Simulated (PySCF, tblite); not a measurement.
**C4H10SeSi: geometry, infrared bands and NMR shifts**

Wanted: the infrared bands and NMR shifts of C4H10SeSi (`C=C[C@](C)([SiH3])[SeH]`), by calculation.

Computed with tblite 0.8.0 and PySCF 2.14.0, with density-fitted response routines of our own, on a single molecule in the gas phase. Atoms count from 0, in the outputs and in this text.

**1. Starting geometry**

16 atoms, charge 0, multiplicity 1; geometry from: force field or distance geometry start.

Bonds of the start (Å): C0–C1 1.34, C1–C2 1.47, C2–C3 1.50, C2–Si4 1.86, C2–Se5 1.95, C0–H6 1.09, C0–H7 1.09, C1–H8 1.10, C3–H9 1.11, C3–H10 1.12, C3–H11 1.10, Si4–H12 1.45, Si4–H13 1.47, Si4–H14 1.49, Se5–H15 1.53.

**2. Relaxing the molecule with GFN2-xTB**

Job settings and geometry (Å):

```
{"job": {"kind": "relax", "xc": "GFN2-xTB", "basis": "xTB"}, "charge": 0, "multiplicity": 1}
C      1.718600    -1.197600    -0.309400
C      1.323400     0.001200     0.134900
C     -0.082600     0.415600     0.256600
C     -0.751900    -0.182200     1.459300
Si    -1.101900    -0.068100    -1.216600
Se    -0.212500     2.351100     0.461000
H      1.009400    -1.956900    -0.641800
H      2.795000    -1.365900    -0.329700
H      2.089800     0.714700     0.460200
H     -1.570500     0.474600     1.829400
H     -1.231200    -1.169800     1.219200
H     -0.052100    -0.368400     2.293700
H     -0.497900    -1.189200    -1.917200
H     -2.406600    -0.528700    -0.710600
H     -1.301300     1.050100    -2.173300
H      0.264700     3.028200    -0.827200
```

Command:

```bash
$ OMP_NUM_THREADS=1 python probes_run.py task.json out
```

One launch serves the whole session: the jobs run in the order shown.

What it wrote:

```text
step      E/eV     max force
  0    -503.31140    2.126
  1    -503.47194    1.111
  2    -503.54873    0.810
  3    -503.58686    0.526
  4    -503.62319    0.469
  5    -503.63942    0.406
  6    -503.65345    0.358
  7    -503.66586    0.294
  8    -503.67863    0.289
  9    -503.69141    0.431
 10    -503.70462    0.453
 11    -503.71467    0.295
 12    -503.72046    0.182
 13    -503.72510    0.200
 14    -503.73023    0.268
 15    -503.73578    0.275
 16    -503.74069    0.197
 17    -503.74464    0.159
 18    -503.74852    0.194
 19    -503.75331    0.285
 20    -503.75843    0.246
 21    -503.76242    0.175
 22    -503.76527    0.153
 23    -503.76793    0.199
 24    -503.77096    0.232
 25    -503.77374    0.159
 26    -503.77563    0.116
 27    -503.77698    0.077
 28    -503.77852    0.129
 29    -503.78079    0.183
 30    -503.78397    0.216
 31    -503.78771    0.205
 32    -503.79159    0.245
 33    -503.79558    0.223
 34    -503.79965    0.176
 35    -503.80332    0.183
 36    -503.80569    0.100
 37    -503.80453    0.255
 38    -503.80790    0.088
 39    -503.80870    0.071
 40    -503.81161    0.088
 41    -503.81257    0.084
 42    -503.81358    0.053
 43    -503.81415    0.056
 44    -503.81493    0.063
 45    -503.81568    0.068
 46    -503.81642    0.062
 47    -503.81707    0.070
 48    -503.81794    0.095
 49    -503.81936    0.130
 50    -503.82143    0.160
 51    -503.82370    0.127
 52    -503.82576    0.096
 53    -503.82736    0.089
 54    -503.82906    0.115
 55    -503.83152    0.129
 56    -503.83460    0.101
 57    -503.83691    0.154
 58    -503.83699    0.249
 59    -503.84182    0.162
 60    -503.84461    0.131
 61    -503.84813    0.106
 62    -503.85214    0.118
 63    -503.85369    0.122
 64    -503.85610    0.107
 65    -503.85858    0.088
 66    -503.86053    0.090
 67    -503.86182    0.068
 68    -503.86278    0.059
 69    -503.86337    0.067
 70    -503.86384    0.070
 71    -503.86463    0.056
 72    -503.86546    0.068
 73    -503.86636    0.084
 74    -503.86726    0.085
 75    -503.86798    0.060
 76    -503.86839    0.052
 77    -503.86875    0.059
 78    -503.86903    0.048
 79    -503.86940    0.034
 80    -503.86974    0.039
 81    -503.87009    0.040
 82    -503.87038    0.046
 83    -503.87080    0.049
 84    -503.87141    0.048
 85    -503.87215    0.055
 86    -503.87281    0.061
 87    -503.87336    0.056
 88    -503.87389    0.047
 89    -503.87446    0.055
 90    -503.87520    0.067
 91    -503.87602    0.073
 92    -503.87680    0.079
 93    -503.87767    0.062
 94    -503.87852    0.106
 95    -503.87957    0.071
 96    -503.88036    0.074
 97    -503.88136    0.071
 98    -503.88197    0.068
 99    -503.88280    0.074
100    -503.88500    0.149
101    -503.88683    0.313
102    -503.89101    0.297
103    -503.89173    0.411
104    -503.89952    0.188
105    -503.90312    0.139
106    -503.90851    0.295
107    -503.91208    0.194
108    -503.91463    0.386
109    -503.91871    0.123
110    -503.92221    0.141
111    -503.92456    0.157
112    -503.92501    0.232
113    -503.92760    0.083
114    -503.92873    0.079
115    -503.93127    0.090
116    -503.93208    0.070
117    -503.93308    0.060
118    -503.93363    0.068
119    -503.93445    0.057
120    -503.93519    0.065
121    -503.93589    0.055
122    -503.93650    0.045
123    -503.93720    0.063
124    -503.93797    0.062
125    -503.93855    0.050
126    -503.93887    0.046
127    -503.93909    0.043
128    -503.93931    0.045
129    -503.93956    0.045
130    -503.93983    0.058
131    -503.94011    0.059
132    -503.94041    0.041
133    -503.94071    0.046
134    -503.94096    0.044
135    -503.94120    0.052
136    -503.94151    0.062
137    -503.94197    0.062
138    -503.94259    0.066
139    -503.94323    0.047
140    -503.94373    0.034
141    -503.94403    0.046
142    -503.94421    0.042
143    -503.94437    0.029
144    -503.94448    0.027
145    -503.94455    0.027
146    -503.94463    0.022
147    -503.94472    0.016
148    -503.94481    0.018
149    -503.94491    0.021
150    -503.94500    0.024
151    -503.94507    0.020
152    -503.94513    0.014
153    -503.94518    0.015
154    -503.94521    0.016
155    -503.94524    0.012
156    -503.94525    0.011
157    -503.94526    0.012
158    -503.94528    0.013
159    -503.94530    0.014
160    -503.94533    0.010
161    -503.94536    0.010
162    -503.94538    0.010
163    -503.94540    0.012
164    -503.94543    0.011
165    -503.94544    0.008
```

The steps of the relaxation: (not every step is listed)

```csv
step,energy from step 0 (eV),largest force (eV/Å)
0,0.0000,2.1257
1,-0.1605,1.1110
2,-0.2373,0.8095
3,-0.2755,0.5264
4,-0.3118,0.4692
5,-0.3280,0.4064
6,-0.3421,0.3582
7,-0.3545,0.2944
8,-0.3672,0.2890
23,-0.4565,0.1986
38,-0.4965,0.0883
53,-0.5160,0.0891
68,-0.5514,0.0591
83,-0.5594,0.0490
98,-0.5706,0.0679
113,-0.6162,0.0829
128,-0.6279,0.0451
143,-0.6330,0.0287
158,-0.6339,0.0127
160,-0.6339,0.0100
161,-0.6340,0.0100
162,-0.6340,0.0104
163,-0.6340,0.0124
164,-0.6340,0.0110
165,-0.6340,0.0081
```

Distances of close pairs at the start and the end, largest changes first:

```csv
bond,before (Å),after (Å),change (Å)
C2–Se5,1.951,2.040,+0.089
Se5–H15,1.532,1.447,-0.084
C2–Si4,1.856,1.924,+0.068
C3–H10,1.124,1.089,-0.035
C3–H9,1.113,1.090,-0.022
Si4–H14,1.485,1.463,-0.022
C2–C3,1.501,1.517,+0.017
C0–H6,1.091,1.076,-0.015
```

The end geometry stands in the next job.

**3. Harmonic vibrations with GFN2-xTB**

Job settings and geometry (Å):

```
{"job": {"kind": "ir", "xc": "GFN2-xTB", "basis": "xTB"}, "charge": 0, "multiplicity": 1}
C      1.964995    -1.005062     0.218226
C      1.212643    -0.019468    -0.244595
C     -0.179681     0.288849     0.154795
C     -0.696368    -0.519727     1.330090
Si    -1.360754     0.188525    -1.360654
Se    -0.218502     2.234267     0.766769
H      1.628296    -1.687822     0.978558
H      2.960369    -1.171495    -0.157629
H      1.612191     0.633048    -1.014600
H     -1.685817    -0.168569     1.624720
H     -0.775536    -1.571138     1.058466
H     -0.029546    -0.427625     2.188475
H     -1.358931    -1.202846    -1.815733
H     -2.687472     0.614882    -0.924292
H     -0.840851     1.073370    -2.403429
H      0.447367     2.749753    -0.410577
```

What it wrote:

```text
mode    cm-1     km/mol
  1      76.1      0.07
  2     124.6      2.99
  3     143.9      0.17
  4     164.4     10.16
  5     212.6      0.13
  6     238.7      0.85
  7     253.7      0.24
  8     280.0      0.08
  9     301.3      0.64
 10     350.4      1.03
 11     508.8     21.10
 12     545.9     39.99
 13     567.3     48.49
 14     595.1      6.54
 15     678.2     23.55
 16     729.5      5.63
 17     758.6    151.74
 18     766.5    155.42
 19     784.5    430.19
 20     882.8     19.90
 21     908.7      9.55
 22    1006.9     11.75
 23    1012.8      6.56
 24    1060.6     15.68
 25    1117.6      3.00
 26    1202.0     13.74
 27    1309.1      5.42
 28    1402.3      7.63
 29    1413.4      2.92
 30    1490.3      2.74
 31    1499.4      4.73
 32    1683.5     12.76
 33    2034.4    390.92
 34    2264.0    281.91
 35    2268.6    271.41
 36    2295.5    253.99
 37    2990.5     22.71
 38    3000.0     23.84
 39    3012.3      7.36
 40    3014.7     48.29
 41    3109.1     17.18
 42    3134.6     31.06
```

The strongest bands and the atoms that carry them (share of the mass-weighted mode):

```csv
cm⁻¹,km/mol,atoms
567,48.5,"H14 18 %, H12 17 %, C2 14 %, C1 12 %"
759,151.7,"H12 49 %, H13 44 %"
766,155.4,"H14 56 %, H13 24 %, H12 14 %"
784,430.2,"H14 33 %, H12 29 %, H13 25 %"
2034,390.9,H15 99 %
2264,281.9,H12 95 %
2269,271.4,H14 95 %
2296,254.0,H13 96 %
```

**4. Nuclear shieldings: PBE0/pcSseg-1**

The job, as its differences from that of step 3:

```diff
@@ -1,2 +1,2 @@
-{"job": {"kind": "ir", "xc": "GFN2-xTB", "basis": "xTB"}, "charge": 0, "multiplicity": 1}
+{"job": {"kind": "nmr", "xc": "PBE0", "basis": "pcSseg-1"}, "charge": 0, "multiplicity": 1}
 C      1.964995    -1.005062     0.218226
```

Method: GIAO PBE0/pcSseg-1 NMR shielding, non-relativistic, gas phase.

What it wrote:

```text
coarse grid: 59184 points
cycle   1  E = -2848.5200637578  dE = -5.934e-01  |g| = 7.308e-01  |ddm| = 3.672e+00
cycle   2  E = -2848.5189189603  dE =  1.145e-03  |g| = 5.153e-01  |ddm| = 6.899e-01
cycle   3  E = -2848.5561399521  dE = -3.722e-02  |g| = 1.461e-01  |ddm| = 5.221e-01
cycle   4  E = -2848.5613858788  dE = -5.246e-03  |g| = 4.004e-02  |ddm| = 2.008e-01
cycle   5  E = -2848.5618077992  dE = -4.219e-04  |g| = 9.948e-03  |ddm| = 4.530e-02
cycle   6  E = -2848.5618302547  dE = -2.246e-05  |g| = 1.209e-03  |ddm| = 1.011e-02
cycle   7  E = -2848.5618305603  dE = -3.056e-07  |g| = 5.557e-04  |ddm| = 2.282e-03
final grid: 123552 points
cycle   8  E = -2848.5618332837  dE =  9.170e-08  |g| = 8.887e-04  |ddm| = 2.318e-03
cycle   9  E = -2848.5618328214  dE =  4.624e-07  |g| = 1.591e-03  |ddm| = 2.397e-03
cycle  10  E = -2848.5618334947  dE = -6.733e-07  |g| = 1.012e-04  |ddm| = 1.526e-03
cycle  11  E = -2848.5618334976  dE = -2.934e-09  |g| = 1.398e-05  |ddm| = 1.421e-04
cycle  12  E = -2848.5618334976  dE = -1.728e-11  |g| = 2.593e-06  |ddm| = 1.407e-05
converged SCF energy = -2848.5618334976

GIAO shielding tensors (ppm)
atom      isotropic    diamagn.    paramagn.     s11        s22        s33       span
  0 C       72.723     254.377    -181.654    -30.508     77.216    171.461    201.969
  1 C       32.256     256.186    -223.930    -89.185     45.992    139.960    229.145
  2 C      145.022     249.035    -104.013    111.983    151.369    171.714     59.731
  3 C      166.415     246.926     -80.511    150.358    165.430    183.457     33.098
  4 Si     394.733     880.390    -485.657    358.380    362.498    463.322    104.943
  5 Se    1541.939    2999.741   -1457.802    983.253   1398.313   2244.250   1260.997
  6 H       26.529      32.290      -5.761     22.889     24.658     32.040      9.151
  7 H       26.462      29.260      -2.798     24.045     24.932     30.408      6.364
  8 H       25.395      33.076      -7.681     22.012     23.455     30.717      8.705
  9 H       30.105      30.281      -0.176     25.589     28.599     36.125     10.536
 10 H       30.136      30.995      -0.859     26.139     26.811     37.459     11.320
 11 H       30.022      30.623      -0.601     26.080     27.683     36.302     10.222
 12 H       27.617      29.667      -2.050     23.546     25.401     33.902     10.356
 13 H       27.457      29.792      -2.335     24.171     25.774     32.427      8.256
 14 H       27.669      30.311      -2.642     24.024     26.406     32.576      8.552
 15 H       29.165      31.703      -2.538     20.754     26.518     40.221     19.467
```

Wall time 68 s (1 thread of Arm Neoverse N1, shared host); peak memory 0.77 GiB.

The references, computed at this level on geometries of the same kind, shield at (ppm): ¹H TMS 31.72, ¹³C TMS 186.9, ²⁹Si TMS 349.2, ⁷⁷Se Me2Se 1758. Their shielding less the atom's gives the shift. The references are single molecules in the gas phase. Atoms listed in one row are averaged.

```csv
atoms,environment,σ (ppm),δ (ppm)
C1,alkene CH,32.3,154.7
C0,terminal =CH2 carbon,72.7,114.2
C2,allylic fully substituted sp3 carbon bonded to Se and Si,145.0,41.9
C3,methyl carbon,166.4,20.5
H8,hydrogen on an alkene CH,25.39,6.32
H7,hydrogen on a terminal =CH2 carbon,26.46,5.26
H6,hydrogen on a terminal =CH2 carbon,26.53,5.19
"H12, H13, H14",hydrogen on a silicon bonded to C,27.58,4.14
H15,hydrogen on a selenium bonded to C,29.16,2.55
"H9, H10, H11",hydrogen on a methyl carbon,30.09,1.63
Si4,"silicon bonded to C, 3 H",394.7,-45.6
Se5,"selenium bonded to C, H",1542,216
```

Charges from the same density, by scheme (e):

```csv
atoms,Mulliken,IAO,Hirshfeld,ESP fit
C0,-0.14,-0.33,-0.10,-0.32
C1,-0.07,-0.13,-0.05,-0.27
C2,-0.76,-0.28,-0.06,-0.02
C3,-0.17,-0.42,-0.12,-0.66
Si4,0.58,0.60,0.29,0.31
Se5,-0.08,-0.02,0.00,-0.19
```

Mayer bond orders: C0–C1 1.98, C1–C2 0.94, C2–C3 1.02, C2–Si4 0.81, C2–Se5 0.99.

Orbitals, density, ELF and potential are computed afterwards from the orbital file.

Frontier orbitals at PBE0/pcSseg-1, with the share of their density that lies nearest to each atom:

```csv
orbital,energy (eV),lies on
HOMO,-6.50,Se5 75 %; H15 9 %
LUMO,-0.64,"Se5 32 %; C0, C2 about 14 % each; C1 10 %"
```

ELF in a plane through or near 7 of the atoms.

Ten even steps from '0' (0.00) to '9' (1.00):
```
0000000000000000000000000000
0000000000000000000000000000
0000000000000000000000000000
0000000000000000001100000000
0000001000168600069996100000
0000179710289810199999400000
0000899971278710299999400000
0001899984666400389997200000
0000599934965424311563100000
0000015734755558547178730000
0000049997211358702599982000
0000089998001222326999994000
0000059981068730004999992000
0000002200499971000599950000
0000000000799971000011000000
0000000000389830000000000000
0000000000001000000000000000
0000000000000000000000000000
0000000000000000000000000000
0000000000000000000000000000
```
The map spans 10.9 Å across and 9.5 Å up, centred on the molecule. Atoms in the plane (x, y in Å): C0 (-2.1, 0.5), Si4 (1.7, 0.2), H6 (-2.4, -0.5), H7 (-2.9, 1.3), H10 (-0.5, -1.9), H13 (2.8, -0.6), H14 (2.1, 1.6).

On the surface of density 0.002 e/bohr³ the electrostatic potential runs from -0.97 V near Se5 to 1.03 V near H15.

**5. Outcome**

| quantity | value |
| --- | --- |
| strongest single infrared mode (GFN2-xTB) | 784 cm⁻¹, 430 km/mol |
| zero-point energy (GFN2-xTB) | 73.2 kcal/mol |
| ¹³C shifts against TMS (PBE0/pcSseg-1) | 154.7, 114.2, 41.9, 20.5 ppm |
| ¹H shifts against TMS (PBE0/pcSseg-1, means over atoms taken as alike) | 6.32, 5.26, 5.19, 4.14, 2.55, 1.63 ppm |
| ²⁹Si shifts against TMS (PBE0/pcSseg-1) | -45.6 ppm |
| ⁷⁷Se shifts against Me2Se (PBE0/pcSseg-1) | 216 ppm |
| surface potential, least and greatest | -0.97 V and 1.03 V |

What this shows: Over 165 steps the energy fell by 0.634 eV; of the close pairs, C2–Se5 changed most, 1.951 to 2.040 Å. No mode is imaginary among the 42: a minimum at this level. The strongest single mode, at 784 cm⁻¹, has its largest shares on H14, H12 and H13 (the list is cut at 3 atoms). GFN2-xTB is a fitted tight-binding method: band positions and strengths are rough. Its intensities can rank the bands wrongly. The most deshielded carbon is C1 (alkene CH), at 154.7 ppm: as expected for a trigonal carbon in a double bond. H8 (hydrogen on an alkene CH) lies farthest downfield among hydrogen, at 6.32 ppm; a vinylic proton, deshielded by the sp2 carbon and the C=C anisotropy. At PBE0/pcSseg-1: Shielding is most anisotropic at Se5 (span 1261 ppm, paramagnetic term -1458 ppm). At PBE0/pcSseg-1, counted by nearest atom on the grid, the HOMO lies on Se5 75 %; H15 9 %, the LUMO on Se5 32 %; C0, C2 about 14 % each. Spin-orbit coupling is left out, which matters for shieldings and couplings at and beside the heavy atoms.
